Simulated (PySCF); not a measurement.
**C3H6BNSi: NMR shifts at several levels of theory**

Aim: compute the NMR shifts of C3H6BNSi (`C=C1[BH2-][N+]#C[SiH2]1`) at several levels, and see how far they spread and what each costs.

The runs use PySCF 2.14.0, with density-fitted response routines of our own; the level of theory stands in each step. All values are computed, except where a source is named. Atoms count from 0, in the outputs and in this text.

## 1. The molecule as given

12 atoms, charge 0, multiplicity 1; geometry from: PBE0-D3(BJ)/def2-SVP.

Bonds of the start (Å): C0–C1 1.35, C1–B2 1.55, N3–C4 1.16, C4–Si5 1.86, Si5–C1 1.87, C0–H6 1.10, C0–H7 1.10, B2–H8 1.21, B2–H9 1.21, Si5–H10 1.49, Si5–H11 1.49.

The optimised geometry no longer has the bonds of the starting formula, so what follows describes that rearranged structure.

## 2. NMR shieldings: PBE0/6-31G*

What the job is given:

```
{"job": {"kind": "nmr", "xc": "PBE0", "basis": "6-31G*", "pop": true}, "charge": 0, "multiplicity": 1}
C     -0.295388    -1.731840    -3.015826
C     -0.315344    -0.806604    -2.031181
B     -0.924331    -1.187537    -0.655347
N     -1.912135     2.874352    -2.076110
C     -1.026588     2.131122    -2.169952
Si     0.372346     0.908035    -2.317729
H      0.114132    -1.539626    -4.016525
H     -0.698853    -2.738908    -2.849772
H     -1.373132    -2.299798    -0.493677
H     -0.953212    -0.398687     0.260830
H      1.367527     1.296233    -1.279989
H      0.944707     1.069325    -3.684656
```

Level: GIAO PBE0/6-31G* NMR shielding, non-relativistic, gas phase.

Run with:

```console
$ OMP_NUM_THREADS=1 python probes_run.py task.json out
```

One launch serves the whole session: the jobs run in the order shown.

Output:

```text
coarse grid: 10752 points
cycle   1  E = -486.5797063398  dE =  3.528e-01  |g| = 4.125e-01  |ddm| = 3.276e+00
cycle   2  E = -486.4763681147  dE =  1.033e-01  |g| = 7.842e-01  |ddm| = 9.476e-01
cycle   3  E = -486.6234926155  dE = -1.471e-01  |g| = 1.432e-01  |ddm| = 5.949e-01
cycle   4  E = -486.6278631131  dE = -4.370e-03  |g| = 5.029e-02  |ddm| = 1.445e-01
cycle   5  E = -486.6283825911  dE = -5.195e-04  |g| = 2.079e-02  |ddm| = 5.087e-02
cycle   6  E = -486.6284985809  dE = -1.160e-04  |g| = 3.196e-03  |ddm| = 1.960e-02
cycle   7  E = -486.6285018791  dE = -3.298e-06  |g| = 8.002e-04  |ddm| = 4.266e-03
final grid: 99984 points
cycle   8  E = -486.5737858483  dE = -1.498e-05  |g| = 6.077e-03  |ddm| = 1.578e-02
cycle   9  E = -486.5737820586  dE =  3.790e-06  |g| = 7.242e-03  |ddm| = 1.349e-02
cycle  10  E = -486.5737961607  dE = -1.410e-05  |g| = 1.747e-03  |ddm| = 7.309e-03
cycle  11  E = -486.5737968605  dE = -6.997e-07  |g| = 3.683e-04  |ddm| = 1.314e-03
cycle  12  E = -486.5737968921  dE = -3.161e-08  |g| = 8.201e-05  |ddm| = 3.509e-04
cycle  13  E = -486.5737968935  dE = -1.420e-09  |g| = 4.377e-05  |ddm| = 1.063e-04
cycle  14  E = -486.5737968940  dE = -4.919e-10  |g| = 1.010e-05  |ddm| = 4.017e-05
converged SCF energy = -486.5737968940

GIAO shielding tensors (ppm)
atom      isotropic    diamagn.    paramagn.     s11        s22        s33       span
  0 C       26.987     255.005    -228.017    -82.165     11.798    151.329    233.494
  1 C       58.781     253.548    -194.767    -40.482     14.065    202.761    243.242
  2 B       41.776     199.526    -157.750     -8.397      8.526    125.199    133.597
  3 N      -63.295     335.986    -399.281   -247.482   -238.741    296.338    543.820
  4 C       82.573     259.218    -176.645    -20.905    -18.550    287.174    308.079
  5 Si     461.878     883.654    -421.776    400.553    477.623    507.458    106.905
  6 H       24.382      27.193      -2.812     20.348     24.294     28.502      8.154
  7 H       24.542      28.927      -4.385     21.570     24.851     27.206      5.636
  8 H       24.644      31.829      -7.185     19.878     26.568     27.486      7.608
  9 H       24.492      33.887      -9.394     19.226     26.397     27.853      8.627
 10 H       26.997      31.121      -4.123     24.551     25.202     31.239      6.688
 11 H       27.199      27.047       0.152     24.442     25.939     31.216      6.775
```

Run time: 11 s. Hardware: 1 thread of Arm Neoverse V1, shared host; peak memory 0.56 GiB.

Shifts follow as δ = σ(reference) − σ, with reference shieldings (ppm) from runs at the same level and on the same kind of geometry: ¹H TMS 31.96, ¹³C TMS 194.1, ²⁹Si TMS 418.1, ¹⁵N NH3 259.4, ¹¹B BF3·OEt2 112.3. The references are single molecules in the gas phase, so shifts against H2O, NH3, PH3, H3PO4 or CFCl3 are not on the usual liquid scales and can be off by tens of ppm. Each atom is listed at this fixed geometry, with no averaging over motion; a spectrum would average atoms that exchange fast.

| atoms | σ (ppm) | δ (ppm) |
| --- | --- | --- |
| C0 | 27.0 | 167.2 |
| C1 | 58.8 | 135.4 |
| C4 | 82.6 | 111.6 |
| H6 | 24.38 | 7.58 |
| H9 | 24.49 | 7.47 |
| H7 | 24.54 | 7.42 |
| H8 | 24.64 | 7.32 |
| H10 | 27.00 | 4.97 |
| H11 | 27.20 | 4.76 |
| B2 | 41.8 | 70.5 |
| N3 | -63.3 | 322.7 |
| Si5 | 461.9 | -43.8 |

Charges from the same density, by scheme (e):

| atoms | Mulliken | IAO | Hirshfeld | ESP fit |
| --- | --- | --- | --- | --- |
| C0 | -0.34 | -0.17 | -0.01 | -0.34 |
| C1 | -0.18 | -0.40 | -0.15 | 0.00 |
| B2 | 0.06 | 0.04 | 0.14 | 0.22 |
| N3 | -0.27 | -0.19 | -0.19 | -0.37 |
| C4 | 0.00 | -0.16 | -0.04 | 0.18 |
| Si5 | 0.45 | 0.74 | 0.35 | 0.25 |

Mayer bond orders: C0–C1 1.79, C1–B2 1.06, B2–N3 0.00, N3–C4 2.80, C4–Si5 0.91, Si5–C1 0.95.



## 3. Nuclear shieldings: PBE0/6-311+G(2d,p)

The job, as its differences from that of step 2:

```diff
@@ -1,2 +1,2 @@
-{"job": {"kind": "nmr", "xc": "PBE0", "basis": "6-31G*", "pop": true}, "charge": 0, "multiplicity": 1}
+{"job": {"kind": "nmr", "xc": "PBE0", "basis": "6-311+G(2d,p)", "pop": true}, "charge": 0, "multiplicity": 1}
 C     -0.295388    -1.731840    -3.015826
```

Level: GIAO PBE0/6-311+G(2d,p) NMR shielding, non-relativistic, gas phase.

Output:

```text
coarse grid: 10752 points
cycle   1  E = -486.6152189831  dE =  3.348e-01  |g| = 4.305e-01  |ddm| = 2.916e+00
cycle   2  E = -486.5078715381  dE =  1.073e-01  |g| = 8.078e-01  |ddm| = 8.596e-01
cycle   3  E = -486.6575664491  dE = -1.497e-01  |g| = 1.619e-01  |ddm| = 5.576e-01
cycle   4  E = -486.6625366216  dE = -4.970e-03  |g| = 5.771e-02  |ddm| = 1.386e-01
cycle   5  E = -486.6632095220  dE = -6.729e-04  |g| = 2.378e-02  |ddm| = 5.194e-02
cycle   6  E = -486.6633505925  dE = -1.411e-04  |g| = 3.785e-03  |ddm| = 1.801e-02
cycle   7  E = -486.6633547029  dE = -4.110e-06  |g| = 1.221e-03  |ddm| = 4.313e-03
final grid: 99984 points
cycle   8  E = -486.6586232959  dE = -2.945e-05  |g| = 6.299e-03  |ddm| = 4.247e-02
cycle   9  E = -486.6586161354  dE =  7.160e-06  |g| = 8.212e-03  |ddm| = 1.158e-02
cycle  10  E = -486.6586328165  dE = -1.668e-05  |g| = 2.175e-03  |ddm| = 6.300e-03
cycle  11  E = -486.6586338567  dE = -1.040e-06  |g| = 4.423e-04  |ddm| = 1.444e-03
cycle  12  E = -486.6586338977  dE = -4.104e-08  |g| = 1.328e-04  |ddm| = 3.860e-04
cycle  13  E = -486.6586339019  dE = -4.134e-09  |g| = 6.022e-05  |ddm| = 1.474e-04
cycle  14  E = -486.6586339028  dE = -8.965e-10  |g| = 1.091e-05  |ddm| = 4.460e-05
converged SCF energy = -486.6586339028

GIAO shielding tensors (ppm)
atom      isotropic    diamagn.    paramagn.     s11        s22        s33       span
  0 C        9.138     254.007    -244.869   -108.917     -6.890    143.221    252.137
  1 C       37.053     253.325    -216.272    -72.717    -13.193    197.069    269.786
  2 B       28.530     194.673    -166.143    -26.697     -7.153    119.441    146.137
  3 N      -92.635     320.786    -413.421   -290.649   -280.850    293.593    584.242
  4 C       62.888     264.449    -201.561    -50.832    -48.056    287.551    338.383
  5 Si     409.336     878.097    -468.762    354.313    420.887    452.807     98.494
  6 H       23.725      28.128      -4.403     19.379     23.775     28.021      8.642
  7 H       23.872      30.060      -6.188     20.673     24.248     26.695      6.023
  8 H       24.306      32.464      -8.158     19.156     26.625     27.137      7.981
  9 H       24.258      32.091      -7.833     18.593     26.268     27.912      9.319
 10 H       26.435      29.057      -2.622     23.950     24.777     30.578      6.628
 11 H       26.682      27.136      -0.454     23.988     25.400     30.659      6.671
```

Wall time 34 s (1 thread of Arm Neoverse V1, shared host); peak memory 0.95 GiB.

This run: δ C0 177.3, C1 149.4, C4 123.6, B2 73.9, H6 7.78, H7 7.64 ppm.

## 4. Nuclear shieldings: PBE0/def2-SVP

The job, as its differences from that of step 3:

```diff
@@ -1,2 +1,2 @@
-{"job": {"kind": "nmr", "xc": "PBE0", "basis": "6-311+G(2d,p)", "pop": true}, "charge": 0, "multiplicity": 1}
+{"job": {"kind": "nmr", "xc": "PBE0", "basis": "def2-SVP", "pop": true}, "charge": 0, "multiplicity": 1}
 C     -0.295388    -1.731840    -3.015826
```

With the program's defaults for keys left out, this is: GIAO PBE0/def2-SVP NMR shielding, non-relativistic, gas phase.

Output:

```text
coarse grid: 10752 points
cycle   1  E = -486.2460705263  dE =  3.097e-01  |g| = 4.034e-01  |ddm| = 3.585e+00
cycle   2  E = -486.1386385247  dE =  1.074e-01  |g| = 7.909e-01  |ddm| = 9.344e-01
cycle   3  E = -486.2882894051  dE = -1.497e-01  |g| = 1.303e-01  |ddm| = 5.892e-01
cycle   4  E = -486.2917997895  dE = -3.510e-03  |g| = 5.068e-02  |ddm| = 1.424e-01
cycle   5  E = -486.2923442251  dE = -5.444e-04  |g| = 2.019e-02  |ddm| = 5.358e-02
cycle   6  E = -486.2924549128  dE = -1.107e-04  |g| = 2.943e-03  |ddm| = 2.038e-02
cycle   7  E = -486.2924576971  dE = -2.784e-06  |g| = 8.532e-04  |ddm| = 4.204e-03
final grid: 99984 points
cycle   8  E = -486.3561631604  dE = -1.404e-05  |g| = 5.629e-03  |ddm| = 1.827e-02
cycle   9  E = -486.3561586836  dE =  4.477e-06  |g| = 7.021e-03  |ddm| = 1.246e-02
cycle  10  E = -486.3561718472  dE = -1.316e-05  |g| = 1.756e-03  |ddm| = 6.926e-03
cycle  11  E = -486.3561725591  dE = -7.118e-07  |g| = 2.992e-04  |ddm| = 1.329e-03
cycle  12  E = -486.3561725808  dE = -2.176e-08  |g| = 6.723e-05  |ddm| = 3.136e-04
cycle  13  E = -486.3561725818  dE = -9.411e-10  |g| = 3.979e-05  |ddm| = 9.766e-05
cycle  14  E = -486.3561725822  dE = -4.113e-10  |g| = 7.997e-06  |ddm| = 3.774e-05
converged SCF energy = -486.3561725822

GIAO shielding tensors (ppm)
atom      isotropic    diamagn.    paramagn.     s11        s22        s33       span
  0 C       22.208     249.323    -227.115    -89.977      3.825    152.777    242.754
  1 C       52.817     254.383    -201.566    -50.965      2.206    207.209    258.173
  2 B       37.577     199.660    -162.083    -15.353      2.712    125.372    140.724
  3 N      -72.120     326.705    -398.825   -260.132   -251.708    295.479    555.611
  4 C       77.933     270.546    -192.613    -27.647    -25.816    287.261    314.909
  5 Si     480.593     881.456    -400.863    430.706    491.779    519.296     88.590
  6 H       23.817      27.599      -3.781     19.285     23.925     28.242      8.957
  7 H       23.939      29.220      -5.282     20.676     24.169     26.971      6.294
  8 H       24.109      32.173      -8.063     19.088     26.375     26.865      7.777
  9 H       24.052      33.757      -9.705     18.447     26.080     27.631      9.184
 10 H       26.572      30.299      -3.726     24.066     24.783     30.867      6.800
 11 H       26.839      27.712      -0.873     24.070     25.498     30.951      6.881
```

Wall time 13 s (1 thread of Arm Neoverse V1, shared host); peak memory 0.62 GiB.

In short: δ C0 171.5, C1 140.9, C4 115.8, B2 73.1, H6 7.52, H7 7.40 ppm.

## 5. Nuclear shieldings: PBE0/def2-TZVP

The job, as its differences from that of step 4:

```diff
@@ -1,2 +1,2 @@
-{"job": {"kind": "nmr", "xc": "PBE0", "basis": "def2-SVP", "pop": true}, "charge": 0, "multiplicity": 1}
+{"job": {"kind": "nmr", "xc": "PBE0", "basis": "def2-TZVP", "pop": true}, "charge": 0, "multiplicity": 1}
 C     -0.295388    -1.731840    -3.015826
```

Method: GIAO PBE0/def2-TZVP NMR shielding, non-relativistic, gas phase.

Output:

```text
coarse grid: 10752 points
cycle   1  E = -486.6363494934  dE =  3.333e-01  |g| = 4.343e-01  |ddm| = 2.664e+00
cycle   2  E = -486.5303084858  dE =  1.060e-01  |g| = 8.070e-01  |ddm| = 7.725e-01
cycle   3  E = -486.6796380313  dE = -1.493e-01  |g| = 1.646e-01  |ddm| = 5.162e-01
cycle   4  E = -486.6847925534  dE = -5.155e-03  |g| = 5.996e-02  |ddm| = 1.169e-01
cycle   5  E = -486.6855159742  dE = -7.234e-04  |g| = 2.458e-02  |ddm| = 4.244e-02
cycle   6  E = -486.6856671554  dE = -1.512e-04  |g| = 3.618e-03  |ddm| = 1.541e-02
cycle   7  E = -486.6856709340  dE = -3.779e-06  |g| = 1.244e-03  |ddm| = 3.212e-03
final grid: 99984 points
cycle   8  E = -486.6755540245  dE = -3.151e-05  |g| = 6.553e-03  |ddm| = 4.981e-02
cycle   9  E = -486.6755466268  dE =  7.398e-06  |g| = 8.413e-03  |ddm| = 1.003e-02
cycle  10  E = -486.6755640252  dE = -1.740e-05  |g| = 2.226e-03  |ddm| = 5.684e-03
cycle  11  E = -486.6755651017  dE = -1.077e-06  |g| = 4.992e-04  |ddm| = 1.255e-03
cycle  12  E = -486.6755651541  dE = -5.239e-08  |g| = 1.409e-04  |ddm| = 3.527e-04
cycle  13  E = -486.6755651588  dE = -4.677e-09  |g| = 6.273e-05  |ddm| = 1.275e-04
cycle  14  E = -486.6755651598  dE = -9.738e-10  |g| = 1.151e-05  |ddm| = 3.911e-05
converged SCF energy = -486.6755651598

GIAO shielding tensors (ppm)
atom      isotropic    diamagn.    paramagn.     s11        s22        s33       span
  0 C        7.221     252.633    -245.412   -112.577     -8.944    143.184    255.761
  1 C       35.713     247.225    -211.512    -74.762    -15.860    197.760    272.522
  2 B       27.505     200.252    -172.747    -27.814     -9.262    119.590    147.404
  3 N      -97.235     326.745    -423.980   -297.373   -287.305    292.971    590.344
  4 C       62.181     263.368    -201.187    -51.728    -49.016    287.286    339.015
  5 Si     397.958     876.092    -478.133    342.442    410.157    441.276     98.835
  6 H       23.696      27.620      -3.924     19.192     23.825     28.072      8.879
  7 H       23.852      28.962      -5.111     20.550     24.245     26.760      6.209
  8 H       24.253      32.076      -7.823     18.986     26.637     27.135      8.149
  9 H       24.215      33.394      -9.179     18.456     26.308     27.882      9.426
 10 H       26.444      30.395      -3.951     24.015     24.816     30.500      6.485
 11 H       26.636      27.876      -1.240     23.990     25.356     30.563      6.573
```

It took 42 s on 1 thread of Arm Neoverse V1, shared host; peak memory 0.92 GiB.

In short: δ C0 179.4, C1 150.9, C4 124.5, B2 75.1, H6 7.78, H7 7.63 ppm.

## 6. Nuclear shieldings: PBE0/cc-pVDZ

The job, as its differences from that of step 5:

```diff
@@ -1,2 +1,2 @@
-{"job": {"kind": "nmr", "xc": "PBE0", "basis": "def2-TZVP", "pop": true}, "charge": 0, "multiplicity": 1}
+{"job": {"kind": "nmr", "xc": "PBE0", "basis": "cc-pVDZ", "pop": true}, "charge": 0, "multiplicity": 1}
 C     -0.295388    -1.731840    -3.015826
```

With the program's defaults for keys left out, this is: GIAO PBE0/cc-pVDZ NMR shielding, non-relativistic, gas phase.

Output:

```text
coarse grid: 10752 points
cycle   1  E = -486.5388809102  dE =  3.872e-01  |g| = 4.054e-01  |ddm| = 6.613e+00
cycle   2  E = -486.4281680646  dE =  1.107e-01  |g| = 8.010e-01  |ddm| = 1.651e+00
cycle   3  E = -486.5817054106  dE = -1.535e-01  |g| = 1.307e-01  |ddm| = 9.784e-01
cycle   4  E = -486.5852948215  dE = -3.589e-03  |g| = 5.021e-02  |ddm| = 2.431e-01
cycle   5  E = -486.5858262945  dE = -5.315e-04  |g| = 2.010e-02  |ddm| = 8.299e-02
cycle   6  E = -486.5859356856  dE = -1.094e-04  |g| = 3.053e-03  |ddm| = 3.494e-02
cycle   7  E = -486.5859386884  dE = -3.003e-06  |g| = 8.774e-04  |ddm| = 7.083e-03
final grid: 99984 points
cycle   8  E = -486.6023614364  dE = -1.450e-05  |g| = 6.151e-03  |ddm| = 4.833e-02
cycle   9  E = -486.6023575630  dE =  3.873e-06  |g| = 7.245e-03  |ddm| = 2.477e-02
cycle  10  E = -486.6023724875  dE = -1.492e-05  |g| = 1.226e-03  |ddm| = 1.322e-02
cycle  11  E = -486.6023728238  dE = -3.363e-07  |g| = 4.546e-04  |ddm| = 1.910e-03
cycle  12  E = -486.6023728699  dE = -4.607e-08  |g| = 7.623e-05  |ddm| = 6.222e-04
cycle  13  E = -486.6023728711  dE = -1.194e-09  |g| = 4.168e-05  |ddm| = 1.625e-04
cycle  14  E = -486.6023728716  dE = -4.475e-10  |g| = 1.013e-05  |ddm| = 6.679e-05
converged SCF energy = -486.6023728716

GIAO shielding tensors (ppm)
atom      isotropic    diamagn.    paramagn.     s11        s22        s33       span
  0 C       25.354     251.788    -226.434    -86.515      8.785    153.791    240.306
  1 C       53.774     248.034    -194.260    -49.295      5.951    204.665    253.961
  2 B       39.389     202.548    -163.159    -11.554      4.163    125.558    137.112
  3 N      -69.737     338.245    -407.983   -257.408   -248.342    296.539    553.947
  4 C       80.783     261.214    -180.432    -24.012    -21.604    287.964    311.976
  5 Si     481.026     884.066    -403.040    431.601    492.550    518.928     87.328
  6 H       23.598      27.121      -3.523     19.109     23.614     28.073      8.964
  7 H       23.778      29.174      -5.396     20.489     24.128     26.717      6.228
  8 H       23.986      32.085      -8.099     19.036     26.059     26.865      7.829
  9 H       23.939      34.636     -10.698     18.348     25.939     27.529      9.181
 10 H       26.557      31.163      -4.606     23.958     24.697     31.017      7.059
 11 H       26.792      27.243      -0.451     23.976     25.326     31.074      7.098
```

Wall time 14 s (1 thread of Arm Neoverse V1, shared host); peak memory 0.66 GiB.

Key values: δ C0 171.4, C1 143.0, C4 116.0, B2 74.4, H6 7.69, H7 7.51 ppm.

## 7. Shielding tensors: PBE0/cc-pVTZ

The job, as its differences from that of step 6:

```diff
@@ -1,2 +1,2 @@
-{"job": {"kind": "nmr", "xc": "PBE0", "basis": "cc-pVDZ", "pop": true}, "charge": 0, "multiplicity": 1}
+{"job": {"kind": "nmr", "xc": "PBE0", "basis": "cc-pVTZ", "pop": true}, "charge": 0, "multiplicity": 1}
 C     -0.295388    -1.731840    -3.015826
```

Method: GIAO PBE0/cc-pVTZ NMR shielding, non-relativistic, gas phase.

Output:

```text
coarse grid: 10752 points
cycle   1  E = -486.6199555468  dE =  3.399e-01  |g| = 4.328e-01  |ddm| = 6.972e+00
cycle   2  E = -486.5153217338  dE =  1.046e-01  |g| = 8.038e-01  |ddm| = 1.515e+00
cycle   3  E = -486.6634713074  dE = -1.481e-01  |g| = 1.629e-01  |ddm| = 9.677e-01
cycle   4  E = -486.6685278405  dE = -5.057e-03  |g| = 5.938e-02  |ddm| = 2.579e-01
cycle   5  E = -486.6692365198  dE = -7.087e-04  |g| = 2.424e-02  |ddm| = 9.049e-02
cycle   6  E = -486.6693837807  dE = -1.473e-04  |g| = 3.616e-03  |ddm| = 3.549e-02
cycle   7  E = -486.6693875415  dE = -3.761e-06  |g| = 1.252e-03  |ddm| = 7.600e-03
final grid: 99984 points
cycle   8  E = -486.6716004449  dE = -4.049e-05  |g| = 6.707e-03  |ddm| = 8.368e-02
cycle   9  E = -486.6715926480  dE =  7.797e-06  |g| = 8.658e-03  |ddm| = 2.467e-02
cycle  10  E = -486.6716109180  dE = -1.827e-05  |g| = 2.300e-03  |ddm| = 1.358e-02
cycle  11  E = -486.6716120722  dE = -1.154e-06  |g| = 4.835e-04  |ddm| = 2.807e-03
cycle  12  E = -486.6716121212  dE = -4.900e-08  |g| = 1.444e-04  |ddm| = 7.718e-04
cycle  13  E = -486.6716121259  dE = -4.709e-09  |g| = 6.788e-05  |ddm| = 2.776e-04
cycle  14  E = -486.6716121270  dE = -1.143e-09  |g| = 1.248e-05  |ddm| = 9.775e-05
cycle  15  E = -486.6716121271  dE = -3.729e-11  |g| = 2.171e-06  |ddm| = 2.123e-05
converged SCF energy = -486.6716121271

GIAO shielding tensors (ppm)
atom      isotropic    diamagn.    paramagn.     s11        s22        s33       span
  0 C        8.994     251.409    -242.415   -109.621     -6.786    143.390    253.011
  1 C       37.677     247.831    -210.153    -72.582    -12.849    198.464    271.046
  2 B       28.547     200.033    -171.486    -26.572     -7.754    119.968    146.540
  3 N      -96.492     333.445    -429.937   -296.191   -286.714    293.428    589.619
  4 C       64.597     264.697    -200.100    -48.088    -45.388    287.268    335.356
  5 Si     419.453     888.207    -468.754    363.454    434.098    460.805     97.351
  6 H       23.513      27.397      -3.884     19.002     23.545     27.991      8.989
  7 H       23.646      28.609      -4.963     20.348     23.968     26.621      6.273
  8 H       24.193      32.233      -8.040     18.907     26.644     27.028      8.121
  9 H       24.154      33.865      -9.711     18.341     26.179     27.943      9.602
 10 H       26.472      31.061      -4.589     23.984     24.790     30.642      6.658
 11 H       26.685      26.769      -0.084     23.990     25.356     30.709      6.719
```

Wall time 66 s (1 thread of Arm Neoverse V1, shared host); peak memory 0.91 GiB.

This run: δ C0 178.3, C1 149.6, C4 122.7, B2 74.2, H6 7.78, H7 7.65 ppm.

[end of part 1 of 2]
